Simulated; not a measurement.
# Sc2BSb3: from a guess to a relaxed structure, part 2 of 4

The task: take a trial cell of Sc2BSb3 to zero force and stress.

DFT PBE, scalar-relativistic, plane waves, PAW. Earlier steps stand in the parts before.

### 3 Coarse relaxation

input.yaml

```yaml
crystal:
  lattice:
    - [4.54746728, 0.0, 0.0]
    - [-2.27373364, 3.93822219, 0.0]
    - [0.0, 0.0, 7.87586494]
  atoms:
    - { symbol: Sc, position: [0.0, 0.0, 0.76937848] }
    - { symbol: Sc, position: [0.0, 0.0, 0.23062152] }
    - { symbol: B, position: [0.0, 0.0, 0.0] }
    - { symbol: Sb, position: [0.33333333, 0.66666667, 0.5] }
    - { symbol: Sb, position: [0.66666667, 0.33333333, 0.5] }
    - { symbol: Sb, position: [0.0, 0.0, 0.5] }
basis:
  ecutwfc: 420
kpoints:
  mp_grid: { grid: [6, 6, 2] }
hamiltonian:
  xc: pbe
scf:
  occupations: { method: gaussian, width: 0.1 }
  lower_state_search: "off"
output:
  forces: true
  stress: true
  eigenvalues: true
relax:
  adjacent_minimum: "off"
  f_tol: 0.04
  max_steps: 70
  cell: { stress_tol: 0.4 }
```

Started as:

```bash
$ dft run input.yaml --threads 1 --pin off --max-ram 2560MiB --backend cpu --events-out ev --progress --plain --runs-dir out
```

What it wrote:

```text
Warning: RAYON_NUM_THREADS=1 ignored (pool sized by the plan → 1); use --threads N
Engine: dft, x86_64-unknown-linux-gnu
Pseudopotentials: kind: paw
Pseudopotential: Sc, paw, valence charge 11, recommended cutoff 420 eV (normal), Sc.paw
Pseudopotential: B, paw, valence charge 3, recommended cutoff 420 eV (normal), B.paw
Pseudopotential: Sb, paw, valence charge 15, recommended cutoff 420 eV (normal), Sb.paw
Functional definition: PBE
  parameter kappa = 0.804
  parameter beta = 0.06672455060314922
  exchange = pbe_x(kappa = kappa, mu = beta*pi^2/3)
  correlation = pbe_c(beta = beta)
Crystal: 6 atoms, lattice volume = 141.048 Å³
Basis set: ecut = 420 eV, 2829 PW (Γ), exchange–correlation on 64×64×108 points (8 copies of the dense FFT grid, shifted against one another)
Bands: 42, of which v1, the nominal top of the filled ones, is band 35 counted from 1 (34 counted from 0)
Symmetry: 24 space group operations
Space group: P6/mmm (ITA 191), of the structure as read, at distance tolerance 5.2e-5 Å
k-points: 14 of 72
Non-local potential: Sc, projectors of the file, l = 0: 3, l = 1: 2, l = 2: 3, l = 3: 1
Non-local potential: B, projectors of the file, l = 0: 2, l = 1: 2, l = 2: 1
Non-local potential: Sb, projectors of the file, l = 0: 2, l = 1: 2, l = 2: 2, l = 3: 2
PAW form: soft (Blöchl's): semilocal exchange-correlation on the pseudo side does not see the compensation charge
PAW one-centre angular grid: Sc, 590 points (default); XC on 64 Gauss nodes
PAW one-centre angular grid: B, 110 points (default); XC on 64 Gauss nodes
PAW one-centre angular grid: Sb, 590 points (default); XC on 64 Gauss nodes
Initial density: superposition of atomic densities (neutral atoms: chi_scale 0, normalization atom), corrected by the library's trained network
Initial wavefunctions: pseudopotential atomic-orbital guess
Functional: x = pbe(κ = 0.804, μ = 0.2195149727645171), c = pbe(β = 0.06672455060314922)
SCF iter   1: F=—  HF=-23860.753196 eV  |F-HF|=—  |Δ(HF+E_count)|=         —  Δρ=2.06e-2  dr2=2.75e0  ethr=1.77e-3  ⟨swp⟩=6.8  Hψ=2457  notcnv=0
preconditioner: auto → LDOS  [metal: Δε(μ)=0.033 eV  Ē_g=6.574 eV  σ=0.100 eV  W_gap=0.18  n_scr=36 (ndim 8)  ℏωp=15.0 eV  f_vac=0.119  D(μ)=4.37/eV (n_scr^D=34)  β→1.0]
SCF iter   2: F=—  HF=-23860.442512 eV  |F-HF|=—  |Δ(HF+E_count)|=   3.11e-1  Δρ=9.45e-3  dr2=1.41e-1  ethr=1.77e-3  ⟨swp⟩=3.2  Hψ=951  notcnv=0  defer=22
SCF iter   3: F=—  HF=-23860.421372 eV  |F-HF|=—  |Δ(HF+E_count)|=   2.11e-2  Δρ=3.08e-3  dr2=1.61e-2  ethr=2.01e-4  ⟨swp⟩=2.6  Hψ=1037  notcnv=0  defer=22
SCF iter   4: F=—  HF=-23860.418470 eV  |F-HF|=—  |Δ(HF+E_count)|=   2.90e-3  Δρ=7.10e-4  dr2=7.59e-4  ethr=2.30e-5  ⟨swp⟩=2.1  Hψ=1096  notcnv=0  defer=22
SCF iter   5: F=—  HF=-23860.418473 eV  |F-HF|=—  |Δ(HF+E_count)|=   3.92e-6  Δρ=1.59e-4  dr2=3.89e-5  ethr=1.08e-6  ⟨swp⟩=2.4  Hψ=842  notcnv=0  defer=22
SCF iter   6: F=—  HF=-23860.418473 eV  |F-HF|=—  |Δ(HF+E_count)|=   3.76e-7  Δρ=5.78e-5  dr2=1.30e-5  ethr=5.56e-8  ⟨swp⟩=2.6  Hψ=854  notcnv=0  defer=22
SCF iter   7: F=—  HF=-23860.418475 eV  |F-HF|=—  |Δ(HF+E_count)|=   1.79e-6  Δρ=1.49e-5  dr2=4.47e-7  ethr=1.85e-8  ⟨swp⟩=2.0  Hψ=814  notcnv=0  defer=22
SCF iter   8: F=-23860.418475 eV  HF=-23860.418475 eV  |F-HF|=1.02e-8  |Δ(HF+E_count)|=   5.52e-7  Δρ=5.80e-6  dr2=5.35e-8  ethr=1.43e-10  ⟨swp⟩=12.4  Hψ=2893  notcnv=0
SCF 1 converged in 8 iterations: F = -23860.418475 eV  dr2 = 5.35e-8
relax step   1: F+E_penalty+E_count = -23860.41847541 eV  Δ(F+E_penalty+E_count) = +0.000e0 eV  max|allowed force component| = 9.561e0 eV/Å  Δτ_max = 0.0000 Å  P = +59.028 GPa  Ω = 141.048 Å³  (8 SCF iters, dr2 threshold 1.00e-7 eV, accepted)
Crystal: 6 atoms, lattice volume = 159.011 Å³
Basis set: ecut = 420 eV, 3069 PW (Γ), exchange–correlation on 64×64×108 points (8 copies of the dense FFT grid, shifted against one another)
Initial density: handed on by an earlier stage of this run
Initial wavefunctions: those handed on with the density
iter 1 solved again at ethr=1.47e-3 eV; its pass at ethr=3.10e-3 eV (dr2=1.03e0 eV) is discarded
SCF iter   1: F=—  HF=-23867.071061 eV  |F-HF|=—  |Δ(HF+E_count)|=         —  Δρ=1.70e-2  dr2=1.05e0  ethr=1.47e-3  ⟨swp⟩=1.0  Hψ=3137  notcnv=0
preconditioner: auto → LDOS  [metal: Δε(μ)=0.070 eV  Ē_g=6.571 eV  σ=0.100 eV  W_gap=0.37  n_scr=36 (ndim 8)  ℏωp=14.4 eV  f_vac=0.180  D(μ)=4.27/eV (n_scr^D=34)  β→1.0]
SCF iter   2: F=—  HF=-23866.824672 eV  |F-HF|=—  |Δ(HF+E_count)|=   2.46e-1  Δρ=7.46e-3  dr2=4.33e-2  ethr=1.47e-3  ⟨swp⟩=3.3  Hψ=973  notcnv=0  defer=1
SCF iter   3: F=—  HF=-23866.838307 eV  |F-HF|=—  |Δ(HF+E_count)|=   1.36e-2  Δρ=1.63e-3  dr2=4.92e-3  ethr=6.19e-5  ⟨swp⟩=2.0  Hψ=1105  notcnv=0  defer=18
SCF iter   4: F=—  HF=-23866.838303 eV  |F-HF|=—  |Δ(HF+E_count)|=   3.58e-6  Δρ=6.77e-4  dr2=1.12e-3  ethr=7.03e-6  ⟨swp⟩=2.1  Hψ=1065  notcnv=0  defer=18
SCF iter   5: F=—  HF=-23866.838169 eV  |F-HF|=—  |Δ(HF+E_count)|=   1.35e-4  Δρ=1.65e-4  dr2=1.18e-4  ethr=1.60e-6  ⟨swp⟩=2.0  Hψ=823  notcnv=0  defer=18
SCF iter   6: F=—  HF=-23866.838191 eV  |F-HF|=—  |Δ(HF+E_count)|=   2.27e-5  Δρ=8.47e-5  dr2=2.12e-5  ethr=1.69e-7  ⟨swp⟩=2.0  Hψ=706  notcnv=0  defer=18
SCF iter   7: F=—  HF=-23866.838192 eV  |F-HF|=—  |Δ(HF+E_count)|=   9.71e-7  Δρ=2.13e-5  dr2=1.31e-6  ethr=3.03e-8  ⟨swp⟩=2.0  Hψ=707  notcnv=0  defer=18
SCF iter   8: F=-23866.838193 eV  HF=-23866.838193 eV  |F-HF|=1.60e-9  |Δ(HF+E_count)|=   2.51e-7  Δρ=4.45e-6  dr2=5.93e-8  ethr=8.57e-10  ⟨swp⟩=9.9  Hψ=2481  notcnv=0
SCF 2 converged in 8 iterations: F = -23866.838193 eV  dr2 = 5.93e-8
relax step   2: F+E_penalty+E_count = -23866.83819268 eV  Δ(F+E_penalty+E_count) = -6.420e0 eV  max|allowed force component| = 1.644e0 eV/Å  Δτ_max = 0.1114 Å  P = +34.431 GPa  Ω = 159.011 Å³  energy of the carried Pulay correction = -7.311e-3 eV  (8 SCF iters, dr2 threshold 6.00e-7 eV, accepted)
Crystal: 6 atoms, lattice volume = 182.423 Å³
Basis set: ecut = 420 eV, 3575 PW (Γ), exchange–correlation on 64×64×108 points (8 copies of the dense FFT grid, shifted against one another)
SCF iter   1: F=—  HF=-23871.139421 eV  |F-HF|=—  |Δ(HF+E_count)|=         —  Δρ=2.30e-2  dr2=5.77e0  ethr=3.10e-3  ⟨swp⟩=9.5  Hψ=2781  notcnv=0
preconditioner: auto → LDOS  [insulator: Δε(μ)=0.107 eV  Ē_g=6.197 eV  σ=0.100 eV  W_gap=0.55  n_scr=36 (ndim 8)  ℏωp=13.5 eV  f_vac=0.223  D(μ)=3.44/eV (n_scr^D=22)  ε∞_Penn≈5.7  β→1.0]
SCF iter   2: F=—  HF=-23870.848326 eV  |F-HF|=—  |Δ(HF+E_count)|=   2.91e-1  Δρ=2.38e-2  dr2=2.48e0  ethr=3.10e-3  ⟨swp⟩=3.5  Hψ=1066  notcnv=0  defer=24
SCF iter   3: F=—  HF=-23870.619784 eV  |F-HF|=—  |Δ(HF+E_count)|=   2.29e-1  Δρ=5.86e-3  dr2=3.12e-1  ethr=3.10e-3  ⟨swp⟩=2.7  Hψ=795  notcnv=0  defer=22
SCF iter   4: F=—  HF=-23870.598993 eV  |F-HF|=—  |Δ(HF+E_count)|=   2.08e-2  Δρ=1.48e-3  dr2=8.51e-3  ethr=4.46e-4  ⟨swp⟩=2.0  Hψ=649  notcnv=0  defer=22
SCF iter   5: F=—  HF=-23870.598253 eV  |F-HF|=—  |Δ(HF+E_count)|=   7.41e-4  Δρ=5.16e-4  dr2=1.68e-3  ethr=1.22e-5  ⟨swp⟩=2.0  Hψ=729  notcnv=0  defer=22
SCF iter   6: F=—  HF=-23870.598237 eV  |F-HF|=—  |Δ(HF+E_count)|=   1.60e-5  Δρ=2.84e-4  dr2=3.92e-4  ethr=2.41e-6  ⟨swp⟩=2.0  Hψ=625  notcnv=0  defer=22
SCF iter   7: F=—  HF=-23870.598104 eV  |F-HF|=—  |Δ(HF+E_count)|=   1.32e-4  Δρ=4.98e-5  dr2=6.37e-6  ethr=5.60e-7  ⟨swp⟩=1.9  Hψ=634  notcnv=0  defer=22
SCF iter   8: F=—  HF=-23870.598106 eV  |F-HF|=—  |Δ(HF+E_count)|=   1.78e-6  Δρ=1.89e-5  dr2=8.17e-7  ethr=9.09e-9  ⟨swp⟩=3.1  Hψ=1170  notcnv=0  defer=22
SCF iter   9: F=-23870.598106 eV  HF=-23870.598106 eV  |F-HF|=7.19e-8  |Δ(HF+E_count)|=   6.61e-8  Δρ=5.88e-6  dr2=9.91e-8  ethr=8.57e-10  ⟨swp⟩=12.8  Hψ=2524  notcnv=0
the search or the solves at the SCF's close seem to have found levels that the self-consistency loop had missed (the run counts 1). By its estimate they hold under 1e-12 electrons; where the run keeps them, the occupations were computed again with them
SCF 3 converged in 9 iterations: F = -23870.598106 eV  dr2 = 9.91e-8
relax step   3: F+E_penalty+E_count = -23870.59810620 eV  Δ(F+E_penalty+E_count) = -3.760e0 eV  max|allowed force component| = 1.330e-1 eV/Å  Δτ_max = 0.0221 Å  P = +18.344 GPa  Ω = 182.423 Å³  energy of the carried Pulay correction = -1.563e-2 eV  (9 SCF iters, dr2 threshold 6.00e-7 eV, accepted)
[... from here on, the SCF cycles and remarks between the steps are left out ...]
relax step   4: F+E_penalty+E_count = -23872.44130107 eV  Δ(F+E_penalty+E_count) = -1.843e0 eV  max|allowed force component| = 1.002e-1 eV/Å  Δτ_max = 0.0047 Å  P = +9.488 GPa  Ω = 203.587 Å³  energy of the carried Pulay correction = -2.220e-2 eV  (8 SCF iters, dr2 threshold 6.00e-7 eV, accepted)
relax step   5: F+E_penalty+E_count = -23873.27631955 eV  Δ(F+E_penalty+E_count) = -8.350e-1 eV  max|allowed force component| = 3.768e-2 eV/Å  Δτ_max = 0.0122 Å  P = +2.119 GPa  Ω = 226.947 Å³  energy of the carried Pulay correction = -2.859e-2 eV  (9 SCF iters, dr2 threshold 6.00e-7 eV, accepted)
relax step   6: F+E_penalty+E_count = -23873.32913483 eV  Δ(F+E_penalty+E_count) = -5.282e-2 eV  max|allowed force component| = 3.681e-2 eV/Å  Δτ_max = 0.0001 Å  P = +0.023 GPa  Ω = 234.914 Å³  energy of the carried Pulay correction = -3.060e-2 eV  (7 SCF iters, dr2 threshold 6.00e-7 eV, accepted)
relax step   7: F+E_penalty+E_count = -23873.33070298 eV  Δ(F+E_penalty+E_count) = -1.568e-3 eV  max|allowed force component| = 6.304e-3 eV/Å  Δτ_max = 0.0016 Å  P = -0.021 GPa  Ω = 235.297 Å³  energy of the carried Pulay correction = -3.070e-2 eV  (5 SCF iters, dr2 threshold 5.31e-7 eV, accepted)
relax step   8: F+E_penalty+E_count = -23873.73926637 eV  Δ(F+E_penalty+E_count) = -4.086e-1 eV  max|allowed force component| = 9.511e-3 eV/Å  Δτ_max = 0.0000 Å  P = +2.775 GPa  Ω = 235.297 Å³  stress off target by 3.20e0 GPa  SCF on the basis re-selected at this cell (its energy is not comparable with the rows above)  (8 SCF iters)
relax step   9: F+E_penalty+E_count = -23873.89644093 eV  Δ(F+E_penalty+E_count) = -1.572e-1 eV  max|allowed force component| = 1.243e-1 eV/Å  Δτ_max = 0.0097 Å  P = +0.117 GPa  Ω = 254.846 Å³  energy of the carried Pulay correction = -4.047e-3 eV  (8 SCF iters, dr2 threshold 6.00e-7 eV, accepted)
relax step  10: F+E_penalty+E_count = -23873.90633611 eV  Δ(F+E_penalty+E_count) = -9.895e-3 eV  max|allowed force component| = 1.670e-2 eV/Å  Δτ_max = 0.0137 Å  P = -0.029 GPa  Ω = 258.625 Å³  energy of the carried Pulay correction = -5.015e-3 eV  (7 SCF iters, dr2 threshold 6.00e-7 eV, accepted)
Basis set: ecut = 420 eV, 5085 PW (Γ), exchange–correlation on 80×80×144 points (8 copies of the dense FFT grid, shifted against one another)
iter 1 solved again at ethr=2.28e-6 eV; its pass at ethr=3.10e-3 eV (dr2=1.60e-3 eV) is discarded
SCF iter   1: F=—  HF=-23873.910177 eV  |F-HF|=—  |Δ(HF+E_count)|=         —  Δρ=9.29e-5  dr2=5.84e-6  ethr=2.28e-6  ⟨swp⟩=3.1  Hψ=3690  notcnv=0
eigensolver tolerance schedule: the retry pair's looser diagonalisation over-reported the residual by 272.45 of it (diagonalisation noise at 0.25 of the residual, at the tolerance the schedule requests for it); recorded, not acted on — ethr = c·dr2/N_el stays at c = 1.0e-1
preconditioner: auto → LDOS  [metal: Δε(μ)=0.055 eV  Ē_g=4.846 eV  σ=0.100 eV  W_gap=0.30  n_scr=36 (ndim 8)  ℏωp=11.3 eV  f_vac=0.271  D(μ)=7.32/eV (n_scr^D=42)  β→1.0]
SCF iter   2: F=—  HF=-23873.910292 eV  |F-HF|=—  |Δ(HF+E_count)|=   1.15e-4  Δρ=1.79e-5  dr2=1.02e-6  ethr=8.34e-9  ⟨swp⟩=2.1  Hψ=1088  notcnv=0
SCF iter   3: F=—  HF=-23873.910291 eV  |F-HF|=—  |Δ(HF+E_count)|=   1.53e-7  Δρ=5.12e-6  dr2=6.11e-8  ethr=1.46e-9  ⟨swp⟩=2.0  Hψ=1086  notcnv=0
SCF iter   4: F=—  HF=-23873.910291 eV  |F-HF|=—  |Δ(HF+E_count)|=   3.61e-9  Δρ=1.62e-6  dr2=1.17e-8  ethr=8.73e-11  ⟨swp⟩=2.0  Hψ=1087  notcnv=0
SCF iter   5: F=-23873.910291 eV  HF=-23873.910291 eV  |F-HF|=1.85e-9  |Δ(HF+E_count)|=  9.28e-10  Δρ=9.02e-7  dr2=2.39e-9  ethr=5.49e-12  ⟨swp⟩=6.1  Hψ=2023  notcnv=0
SCF 11 converged in 5 iterations: F = -23873.910291 eV  dr2 = 2.39e-9
relax step  11: F+E_penalty+E_count = -23873.91029140 eV  Δ(F+E_penalty+E_count) = -3.955e-3 eV  max|allowed force component| = 1.728e-2 eV/Å  Δτ_max = 0.0000 Å  P = -0.044 GPa  Ω = 258.625 Å³  stress off target by 1.20e-1 GPa  SCF on the basis re-selected at this cell (its energy is not comparable with the rows above)  (5 SCF iters)
basis re-selected at this cell: Δ(F+E_penalty+E_count) = -3.955e-3 eV, ΔP = -0.015 GPa vs the last step (what re-selecting the basis moved, of the pressure what is left beyond the Pulay correction that the steps carried, after the strain that the cell walked since its last selection, with what the two solves' SCF thresholds leave and, on support functions, any second-order correction that the steps lacked; it is no measure of the basis error at this ecutwfc). The dense FFT grid was sized anew with the basis: this SCF ran on 40×40×72 points, the steps before it on 36×36×64, so part of this shift can come from that change (see relax.cell in the input reference). This SCF's stress stands 1.20e-1 GPa from its target on what of the cell is left free (relax.cell.stress_tol is 4.00e-1 GPa) and its largest allowed force component is 1.73e-2 eV/Å (relax.f_tol is 4.00e-2 eV/Å): within both
SCF converged after 5 iterations
Free energy (F): -23873.910291 eV
Harris-Foulkes:  -23873.910291 eV  (|F-HF|=1.85e-9)
Internal energy: -23873.873649 eV  (E = F + TS)
E sigma→0 (E₀):  -23873.891970 eV
Entropy (-TS):   -0.036643 eV (-6.107 meV/atom)
Fermi energy:    3.963946 eV
--- Per-component energies (eV) ---
  E_band       = -1227.227131
  E_kinetic    = 1182.573483
  E_local      = -11917.875347  (includes V_loc(G=0)·N_el)
  E_nonlocal   = 1271.260986
  E_hartree    = 5266.522412
  E_xc         = -649.885887
  E_vxc        = -576.633399  (∫ρ·V_xc dr)
  E_paw        = -15716.644825  (= ΣΔE_a)
  E_vpaw       = -1719.595345  (= ΣTr[D̂ρ^β])
  E_aug_tail   = 0.000014  (compensation charges beyond the density's cutoff)
  E_ewald      = -3309.824484
  E_smearing   = -0.036643  (= −TS)
  E_closure    = -0.000000  (closes the sum)
  Σ components = -23873.910291   (vs F -23873.910291, Δ=0.00e0)
--- Forces (eV/Å), atoms counted from 1 ---
  atom   1  Sc     0.00000000     0.00000000     0.01728179
  atom   2  Sc    -0.00000000     0.00000000    -0.01728179
  atom   3  B     -0.00000000     0.00000000     0.00000000
  atom   4  Sb     0.00000000    -0.00000000     0.00000000
  atom   5  Sb    -0.00000000     0.00000000    -0.00000000
  atom   6  Sb     0.00000000     0.00000000     0.00000000
  max |Σ_I F_I| component: 2.31e-18 eV/Å
--- Stress (GPa, compression-positive) ---
       -0.120137       0.000000       0.000000
        0.000000      -0.120137      -0.000000
        0.000000      -0.000000       0.109077
  P = ⅓ Tr σ = -0.0437 GPa (-0.437 kbar)
--- Band table (eV; the first three rows and the last of 14) ---
  k-point 0: bands = ["-46.0988", "-46.0988", "-25.0813", "-25.0813", "-25.0348", "-25.0348", "-25.0070", "-24.9835", "-24.9835", "-24.9637", "-24.9637", "-24.9613", "-24.9613", "-24.9332", "-24.9332", "-24.9325", "-24.9258", "-24.9258", "-24.8988", "-24.8524", "-24.8524", "-24.4594", "-24.3580", "-7.6827", "-3.3370", "-2.9441", "-0.7611", "-0.1277", "0.6870", "0.6870", "0.9878", "0.9878", "2.7700", "4.0251", "4.0251", "4.0304", "4.6539", "4.8458", "5.1329", "5.1329", "5.1351", "5.1351"]
  k-point 1: bands = ["-46.0990", "-46.0987", "-25.0813", "-25.0813", "-25.0348", "-25.0348", "-25.0068", "-24.9835", "-24.9835", "-24.9642", "-24.9642", "-24.9613", "-24.9613", "-24.9334", "-24.9334", "-24.9324", "-24.9247", "-24.9247", "-24.8988", "-24.8528", "-24.8528", "-24.4615", "-24.3561", "-7.6815", "-3.3212", "-2.9441", "-1.1169", "0.3850", "0.6913", "0.6913", "0.9881", "0.9881", "3.2655", "3.3623", "3.8788", "3.8788", "4.2766", "4.8433", "5.0707", "5.0707", "5.3109", "5.3109"]
  k-point 2: bands = ["-46.0988", "-46.0988", "-25.0837", "-25.0773", "-25.0499", "-25.0436", "-25.0027", "-24.9808", "-24.9719", "-24.9693", "-24.9675", "-24.9551", "-24.9542", "-24.9361", "-24.9337", "-24.9303", "-24.9258", "-24.9257", "-24.8967", "-24.8529", "-24.8524", "-24.4593", "-24.3579", "-7.5047", "-3.7805", "-3.3309", "-0.7481", "-0.1308", "0.0259", "0.6050", "2.1359", "2.5694", "2.6545", "3.8607", "4.0160", "4.2396", "4.2712", "4.6382", "5.0718", "5.0770", "5.2122", "5.2230"]
  k-point 13: bands = ["-46.0990", "-46.0986", "-25.1098", "-25.0874", "-25.0874", "-25.0063", "-24.9807", "-24.9678", "-24.9678", "-24.9659", "-24.9659", "-24.9640", "-24.9431", "-24.9431", "-24.9352", "-24.9250", "-24.9250", "-24.9136", "-24.9136", "-24.8535", "-24.8535", "-24.4614", "-24.3558", "-5.8361", "-5.4410", "-5.4410", "-0.9012", "1.6491", "1.7779", "1.7779", "1.8406", "2.3827", "2.3827", "3.5944", "3.6259", "3.6259", "5.1920", "5.2060", "5.2060", "5.3821", "5.3821", "5.4961"]
--- Relaxed structure (9 steps of the walk, 9 accepted, 2 SCFs on fresh bases) ---
  F+E_penalty+E_count = -23873.91029140 eV   max|allowed force component| = 1.728e-2 eV/Å   (the final SCF, on the basis selected at the relaxed cell)
  cell:  # Å, volume = 258.6254 Å³
    - [5.55283980096963, -6.72998413986046e-34, 0.0]
    - [-2.776419900484815, 4.808900330785026, 0.0]
    - [0.0, 0.0, 9.68523820868132]
  atoms:
    - { symbol: Sc, position: [5.699617452233363e-36, 1.867843426311597e-35, 0.7838706154520408] }
    - { symbol: Sc, position: [-5.980280824350203e-36, 2.3772552698511336e-36, 0.2161293845479594] }
    - { symbol: B, position: [-1.635318184506663e-35, -3.5573927073843566e-35, 7.341938479952347e-20] }
    - { symbol: Sb, position: [0.3333333333333333, 0.6666666666666666, 0.5000000000000001] }
    - { symbol: Sb, position: [0.6666666666666666, 0.3333333333333333, 0.5000000000000001] }
    - { symbol: Sb, position: [-2.5829055659978953e-35, -3.379098562145522e-35, 0.5000000000000001] }
```

It took 49 s on 1 thread of Intel Xeon 6975P-C (Granite Rapids), shared host; peak memory 0.6 GiB.

Relaxation path:

| step | E - E(step 1) (eV/cell) | largest force component (eV/Å) | pressure (GPa) | volume (Å³) |
| --- | --- | --- | --- | --- |
| 1 | 0.0000 | 9.5611 | 59.03 | 141.05 |
| 2 | -6.4197 | 1.6443 | 34.43 | 159.01 |
| 3 | -10.1796 | 0.1330 | 18.34 | 182.42 |
| 4 | -12.0228 | 0.1002 | 9.49 | 203.59 |
| 5 | -12.8578 | 0.0377 | 2.12 | 226.95 |
| 6 | -12.9107 | 0.0368 | 0.02 | 234.91 |
| 7 | -12.9122 | 0.0063 | -0.02 | 235.30 |
| 8 | -13.3208 | 0.0095 | 2.77 | 235.30 |
| 9 | -13.4780 | 0.1243 | 0.12 | 254.85 |
| 10 | -13.4879 | 0.0167 | -0.03 | 258.63 |
| 11 | -13.4918 | 0.0173 | -0.04 | 258.63 |

Step 1 is the start. Steps 8, 11 each repeat the geometry before them on a plane-wave basis chosen anew, so the energy can jump there without any move.

|  | before | after | change |
| --- | --- | --- | --- |
| a (Å) | 4.547 | 5.553 | +22.1 % |
| b (Å) | 4.547 | 5.553 | +22.1 % |
| c (Å) | 7.876 | 9.685 | +23.0 % |
| volume (Å³/atom) | 23.51 | 43.10 | +83.4 % |
| shortest distance (Å) | 1.816 | 2.093 | +15.2 % |
| space group (0.01 Å) | P6/mmm | P6/mmm | same |

Forces and stress were held to the start's 24 operations: a distortion of lower symmetry was not tested.

### 4 Spin check on a coarse mesh

input.yaml

```yaml
crystal:
  lattice:
    - [5.552839801, 0.0, 0.0]
    - [-2.7764199005, 4.8089003308, 0.0]
    - [0.0, 0.0, 9.6852382087]
  atoms:
    - { symbol: Sc, position: [0.0, 0.0, 0.7838706155], spin: 1.0 }
    - { symbol: Sc, position: [0.0, 0.0, 0.2161293845], spin: 1.0 }
    - { symbol: B, position: [0.0, 0.0, 0.0] }
    - { symbol: Sb, position: [0.3333333333, 0.6666666667, 0.5] }
    - { symbol: Sb, position: [0.6666666667, 0.3333333333, 0.5] }
    - { symbol: Sb, position: [0.0, 0.0, 0.5] }
basis:
  ecutwfc: 420
kpoints:
  mp_grid: { grid: [6, 6, 2] }
hamiltonian:
  xc: pbe
scf:
  occupations: { method: gaussian, width: 0.1 }
  lower_state_search: "off"
output:
  forces: true
  stress: true
  eigenvalues: true
  populations: true
magnetization:
  spin_polarized: true
```

Started as:

```bash
$ dft run input.yaml --threads 1 --pin off --max-ram 2560MiB --backend cpu --events-out ev --progress --plain --runs-dir out
```

What it wrote, cut to the lines that bear on the results:

```text
[...]
SCF converged after 26 iterations
Magnetization: 0.0000 μB (35.0000 up, 35.0000 down)
Absolute magnetization: 0.0001 μB (∫|ρ↑−ρ↓|, with the PAW one-centre terms)
Spin contamination: 0.0000 ħ² per cell (⟨S²⟩ above its minimum at these occupations)
[...]
       -0.000000       0.000000       0.109044
  P = ⅓ Tr σ = -0.0437 GPa (-0.437 kbar)
--- Band table (eV; the first three rows and the last of 28) ---
[...]
--- Löwdin populations: 6 sites ---
  site symbol       q [e]    m [muB]
     0     Sc     10.1288     0.0000
     1     Sc     10.1288     0.0000
     2      B      3.7962     0.0000
     3     Sb     15.2498    -0.0000
     4     Sb     15.2498    -0.0000
     5     Sb     15.1693    -0.0000
  spilling = 0.003962 (of n_electrons = 70.000000)
```

It took 25 s on 1 thread of Intel Xeon 6975P-C (Granite Rapids), shared host; peak memory 0.71 GiB.

Per atom:

```tsv
atom	Löwdin electrons
Sc1	10.13
Sc2	10.13
B3	3.80
Sb4	15.25
Sb5	15.25
Sb6	15.17
```

The Löwdin counts miss 0.28 of the 70 electrons, which the atomic orbitals do not span, so they are no charges.

The same cell is solved with trial moments on Sc. The largest site moment that stays is 0.00 μB and the cell's total 0.00 μB. The workflow keeps spin only above 0.25 μB on a site, so the next run goes without spin.

(Continued in part 3 of 4.)
